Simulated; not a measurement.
# FeHO2: the cost of one run

Computed with an electronic-structure code (DFT PBE, scalar-relativistic, plane waves, PAW, unless a step's input says otherwise).

### 1 The system as given

It takes space group Pnma (No. 62, orthorhombic). The conventional cell has a = 10.025 Å, b = 3.021 Å, c = 4.663 Å, α = 90.00°, β = 90.00°, γ = 90.00°. Fe (site symmetry m) has 6 O at 1.88 to 2.15 Å as nearest neighbours. Around H (site symmetry m) lie 1 O at 0.99 Å. Around O (site symmetry m) lie 3 Fe at 1.88 to 1.97 Å and 1 H at 1.90 Å. O (site symmetry m) is surrounded by 1 H at 0.99 Å.

Coordinates:

```
CELL_PARAMETERS angstrom
10.02546 0.00000 0.00000
0.00000 3.02066 0.00000
0.00000 0.00000 4.66263
ATOMIC_POSITIONS crystal
Fe 0.84962 0.25000 0.04168
Fe 0.15038 0.75000 0.95832
Fe 0.65038 0.75000 0.54168
Fe 0.34962 0.25000 0.45832
H 0.08090 0.25000 0.39947
H 0.91910 0.75000 0.60053
H 0.41910 0.75000 0.89947
H 0.58090 0.25000 0.10053
O 0.20307 0.25000 0.71044
O 0.79693 0.75000 0.28956
O 0.29693 0.75000 0.21044
O 0.70307 0.25000 0.78956
O 0.05159 0.25000 0.19740
O 0.94841 0.75000 0.80260
O 0.44841 0.75000 0.69740
O 0.55159 0.25000 0.30260
```

Starting moments: Fe 3.74, -3.74 μB.

### 2 The electronic structure

Contents of input.yaml:

```yaml
crystal:
  lattice:
    - [10.0254605161, 0.0, 0.0]
    - [0.0, 3.0206560071, 0.0]
    - [0.0, 0.0, 4.6626321332]
  atoms:
    - { symbol: Fe, position: [0.849615407, 0.25, 0.0416807906], spin: 3.74 }
    - { symbol: Fe, position: [0.1503848001, 0.75, 0.9583193073], spin: -3.74 }
    - { symbol: Fe, position: [0.6503848001, 0.75, 0.5416806927], spin: -3.74 }
    - { symbol: Fe, position: [0.349615407, 0.25, 0.4583192094], spin: 3.74 }
    - { symbol: H, position: [0.0808990007, 0.25, 0.3994658956] }
    - { symbol: H, position: [0.919100722, 0.75, 0.6005332265] }
    - { symbol: H, position: [0.419100722, 0.75, 0.8994667735] }
    - { symbol: H, position: [0.5808990007, 0.25, 0.1005341044] }
    - { symbol: O, position: [0.2030659854, 0.25, 0.7104416402] }
    - { symbol: O, position: [0.7969342076, 0.75, 0.2895582273] }
    - { symbol: O, position: [0.2969342076, 0.75, 0.2104417727] }
    - { symbol: O, position: [0.7030659854, 0.25, 0.7895583598] }
    - { symbol: O, position: [0.0515939805, 0.25, 0.1973978219] }
    - { symbol: O, position: [0.9484058967, 0.75, 0.8026012775] }
    - { symbol: O, position: [0.4484058967, 0.75, 0.6973987225] }
    - { symbol: O, position: [0.5515939805, 0.25, 0.3026021781] }
basis:
  ecutwfc: 420
  ecutrho_ratio: 4
kpoints:
  mp_grid: { grid: [4, 8, 6] }
  band_path:
    path:
      - [[0.0, 0.0, 0.0], [0.5, 0.0, 0.0], [0.5, 0.5, 0.0], [0.0, 0.5, 0.0], [0.0, 0.0, 0.0], [0.0, 0.0, 0.5], [0.5, 0.0, 0.5], [0.5, 0.5, 0.5], [0.0, 0.5, 0.5], [0.0, 0.0, 0.5]]
      - [[0.5, 0.0, 0.0], [0.5, 0.0, 0.5]]
      - [[0.0, 0.5, 0.0], [0.0, 0.5, 0.5]]
      - [[0.5, 0.5, 0.0], [0.5, 0.5, 0.5]]
    npoints: 10
hamiltonian:
  xc: pbe
scf:
  occupations: { method: gaussian, width: 0.05 }
  lower_state_search: "off"
  n_extra_bands: 51
output:
  forces: true
  stress: true
  eigenvalues: true
  populations: true
  dos: { projected: true, de: 0.02, nscf_kmesh: { grid: [6, 12, 9] } }
  bader: false
magnetization:
  spin_polarized: true
checkpoint:
  read: start.run
  write: ck
  compress: false
  write_wavefunctions: false
  write_every: 100000
```

The run starts from a saved state of the same cell, the folder start.run.

Started as:

```bash
$ dft run input.yaml --threads 4 --pin off --max-ram 10240MiB --backend cpu --events-out ev --progress --plain --runs-dir out
```

What time and memory should one allow on 4 threads of Intel Xeon Platinum 8259CL at 2.50GHz (Skylake/Cascade Lake), shared host?

About 3.3 min, with a peak of 2.7 GiB.
